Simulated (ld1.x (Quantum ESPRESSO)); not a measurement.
# A TM potential for promethium, from input to tests

Aim: build the potential from the settings below, then test how well it stands in for the atom: other configurations, scattering, ghost states and the plane-wave cutoff that it needs.

Method: ld1.x (Quantum ESPRESSO) 7.5, LDA (PW92), scalar-relativistic.

## (1) The atom and the settings

Typed settings, in words:

| Property | Result |
| --- | --- |
| element | promethium (Pm, Z = 61) |
| type | norm-conserving Troullier–Martins (Kleinman–Bylander form) |
| frozen core | [Xe] |
| valence charge | 7 |
| reference configuration | 4f4.5 5d0.5 6s2 6p0 |
| partial waves | 6s (bound): rc 3.95 bohr; 6p (bound, empty): rc 4.20 bohr; 4f (bound): rc 1.25 bohr; 5d (bound): rc 2.20 bohr |
| local potential | the d channel |
| core correction | Bessel-smoothed model core inside 1.25 bohr |

An earlier all-electron run gives the scale for the radii.

All-electron outer shells of the reference configuration (LDA (PW92), scalar-relativistic, ld1.x):

| shell | level (eV) | outermost node (bohr) | outermost maximum (bohr) |
| --- | --- | --- | --- |
| 5s | -43.64 | 0.70 | 1.29 |
| 5p | -24.08 | 0.75 | 1.46 |
| 4f | -4.87 | – | 0.63 |
| 6s | -3.89 | 1.72 | 3.58 |
| 5d | -2.46 | 0.85 | 2.15 |
| 6p | -1.35 | 2.06 | 4.84 |

## (2) Generating the potential

Contents of Pm.in:

```
 &input
   title='Pm', zed=61., rel=1, dft='PW', iswitch=3,
   config='[Xe] 4f4.5 5d0.5 6s2 6p0',
   nld=4, rlderiv=4.55, eminld=-2.0, emaxld=5.0, deld=0.02
 /
 &inputp
   pseudotype=2, tm=.true., lloc=2,
   nlcc=.true., new_core_ps=.true., rcore=1.25,
   file_pseudopw='Pm.UPF', file_wfcaegen='ae.wfc', file_wfcncgen='nc.wfc', file_beta='beta', file_chi='chi'
 /
4
6S  1  0   2.00   0.00  3.95  3.95  0.0
6P  2  1   0.00   0.00  4.20  4.20  0.0
4F  4  3   4.50   0.00  1.25  1.25  0.0
5D  3  2   0.50   0.00  2.20  2.20  0.0
 &test
   configts(1)='4f4.5 5d0.5 6s2 6p0'
 /
```

Started as:

```console
$ ld1.x < Pm.in > Pm.out
```

Output in Pm.out (without the banner and most projector matrices):

```text
     Program LD1 v.7.5
     --------------------------- All-electron run ----------------------------

     Pm
     scalar relativistic calculation

     atomic number is 61.00
     dft =PW   lsd =0 sic =0 latt =0  beta=0.20 tr2=1.0E-14
     Exchange-correlation= PW
                           (   1   4   0   0   0   0   0)
     mesh =1259 r(mesh) = 100.89962 a.u. xmin = -7.00 dx = 0.01250
     1 Ry =  13.60569312 eV, c = 137.03599908

     n l     nl                  e(Ry)          e(Ha)          e(eV)
     1 0     1S 1( 2.00)     -3306.1923     -1653.0962    -44983.0385
     2 0     2S 1( 2.00)      -537.8169      -268.9085     -7317.3722
     2 1     2P 1( 6.00)      -480.5262      -240.2631     -6537.8914
     3 0     3S 1( 2.00)      -117.4483       -58.7241     -1597.9654
     3 1     3P 1( 6.00)       -99.4590       -49.7295     -1353.2086
     4 0     4S 1( 2.00)       -23.5082       -11.7541      -319.8455
     4 1     4P 1( 6.00)       -17.5959        -8.7980      -239.4044
     3 2     3D 1(10.00)       -74.7424       -37.3712     -1016.9218
     5 0     5S 1( 2.00)        -3.2076        -1.6038       -43.6411
     5 1     5P 1( 6.00)        -1.7702        -0.8851       -24.0846
     4 2     4D 1(10.00)        -9.2424        -4.6212      -125.7492
     4 3     4F 1( 4.50)        -0.3578        -0.1789        -4.8678
     5 2     5D 1( 0.50)        -0.1809        -0.0905        -2.4616
     6 0     6S 1( 2.00)        -0.2861        -0.1431        -3.8930
     6 1     6P 1( 0.00)        -0.0989        -0.0494        -1.3453

     final scf error:  1.3E-15 reached in  31 iterations

     Etot =  -20026.979947 Ry,  -10013.489974 Ha, -272480.943342 eV

     Ekin =   21357.028503 Ry,   10678.514251 Ha,  290577.175831 eV
     Encl =  -48698.324375 Ry,  -24349.162187 Ha, -662574.457050 eV
     Eh   =    7757.101716 Ry,    3878.550858 Ha,  105540.745478 eV
     Exc  =    -442.785792 Ry,    -221.392896 Ha,   -6024.407601 eV

     normalization and overlap integrals

     s(1S/1S) =  1.000000  <r> =   0.0232  <r2> =    0.0007  r(max) =   0.0148
     s(2S/2S) =  1.000000  <r> =   0.0990  <r2> =    0.0116  r(max) =   0.0843
     s(2P/2P) =  1.000000  <r> =   0.0871  <r2> =    0.0093  r(max) =   0.0673
     s(3S/3S) =  1.000000  <r> =   0.2609  <r2> =    0.0777  r(max) =   0.2379
     s(3P/3P) =  1.000000  <r> =   0.2590  <r2> =    0.0778  r(max) =   0.2350
     s(4S/4S) =  1.000000  <r> =   0.5928  <r2> =    0.3967  r(max) =   0.5497
     s(4P/4P) =  1.000000  <r> =   0.6275  <r2> =    0.4480  r(max) =   0.5779
     s(3D/3D) =  1.000000  <r> =   0.2364  <r2> =    0.0657  r(max) =   0.1924
     s(5S/5S) =  1.000000  <r> =   1.4275  <r2> =    2.2936  r(max) =   1.2861
     s(5P/5P) =  1.000000  <r> =   1.6738  <r2> =    3.1867  r(max) =   1.4574
     s(4D/4D) =  1.000000  <r> =   0.6871  <r2> =    0.5479  r(max) =   0.6000
     s(4F/4F) =  1.000000  <r> =   1.0044  <r2> =    1.3694  r(max) =   0.6307
     s(5D/5D) =  1.000000  <r> =   3.0458  <r2> =   11.4356  r(max) =   2.1471
     s(6S/6S) =  1.000000  <r> =   4.2085  <r2> =   20.1084  r(max) =   3.5845
     s(6P/6P) =  1.000000  <r> =   5.8203  <r2> =   38.8618  r(max) =   4.8386

     ------------------------ End of All-electron run ------------------------

     --------------------- Generating NC pseudopotential ---------------------

      Generating local pot.: lloc=2, matching radius rcloc =   2.2000

      Computing core charge for nlcc:

       r > 1.25 : true rho core
      Core charge pseudized with two Bessel functions
      Integrated core pseudo-charge :  15.50

      Wfc   6S  rcut= 3.912  Using Troullier-Martins method

      Wfc   6P  rcut= 4.217  Using Troullier-Martins method

      Wfc   4F  rcut= 1.239  Using Troullier-Martins method

     ------------------- End of pseudopotential generation -------------------

     [... the all-electron block is printed once more ...]


     Computing logarithmic derivative in   4.57403
     Computing logarithmic derivative in   4.57403
     Computing the partial wave expansion
     R is outside the sphere for l=    0 j= 0.00
     R is outside the sphere for l=    1 j= 0.00
       no projector for channel:   2
     R is outside the sphere for l=    3 j= 0.00

     ---------------------- Testing the pseudopotential ----------------------

     Pm
     scalar relativistic calculation

     atomic number is 61.00   valence charge is  7.00
     dft =PW   lsd =0 sic =0 latt =0  beta=0.20 tr2=1.0E-14
     mesh =1259 r(mesh) = 100.89962 xmin = -7.00 dx = 0.01250

     n l     nl             e AE (Ry)        e PS (Ry)    De AE-PS (Ry)
     4 3     4F   1( 4.50)       -0.35778       -0.35775       -0.00002
     3 2     5D   1( 0.50)       -0.18092       -0.18092       -0.00000
     1 0     6S   1( 2.00)       -0.28613       -0.28613        0.00000
     2 1     6P   1( 0.00)       -0.09888       -0.09888       -0.00000

     eps = 1.1E-16  iter =  9

     Etot =  -20026.979947 Ry,  -10013.489974 Ha, -272480.943342 eV
     Etotps =   -50.193831 Ry,     -25.096915 Ha,    -682.921860 eV

     Ekin =     113.897899 Ry,      56.948949 Ha,    1549.659857 eV
     Encl =     -67.033929 Ry,     -33.516964 Ha,    -912.043066 eV
     Ehrt =      26.509502 Ry,      13.254751 Ha,     360.680153 eV
     Ecxc =     -33.135625 Ry,     -16.567812 Ha,    -450.833141 eV
     (Ecc =     -22.071721 Ry,     -11.035861 Ha,    -300.301067 eV)
     Epseu=     -90.431678 Ry,     -45.215839 Ha,   -1230.385662 eV

     ---------------------- End of pseudopotential test ----------------------
```

Run time: 2.3 s. Hardware: 1 thread of Neoverse-V2, shared host. (Generation and the later configuration tests together.)

All-electron and pseudo partial waves u(r) = r·R(r), from the program's wave files:

| r (bohr) | 4f AE | 4f PS |
| --- | --- | --- |
| 0.210 | 0.3313 | 0.0865 |
| 0.420 | 0.8580 | 0.6832 |
| 0.630 | 1.0032 | 1.1200 |
| 0.840 | 0.9332 | 0.9957 |
| 1.050 | 0.8013 | 0.8048 |
| 1.260 | 0.6672 | 0.6672 |
| 1.470 | 0.5491 | 0.5491 |
| 1.680 | 0.4504 | 0.4504 |
| 1.890 | 0.3698 | 0.3698 |
| 2.100 | 0.3046 | 0.3046 |
| 2.310 | 0.2518 | 0.2518 |
| 2.520 | 0.2092 | 0.2092 |
| 2.730 | 0.1746 | 0.1746 |
| 2.940 | 0.1465 | 0.1465 |
| 3.150 | 0.1234 | 0.1234 |
| 3.360 | 0.1044 | 0.1044 |
| 3.570 | 0.0887 | 0.0887 |
| 3.780 | 0.0756 | 0.0756 |
| 3.990 | 0.0646 | 0.0646 |
| 4.200 | 0.0554 | 0.0554 |
| 4.410 | 0.0476 | 0.0476 |
| 4.620 | 0.0409 | 0.0409 |
| 4.830 | 0.0353 | 0.0353 |
| 5.040 | 0.0305 | 0.0305 |
| 5.250 | 0.0263 | 0.0263 |
| 5.460 | 0.0228 | 0.0228 |

(Part 1 of 2 ends here.)
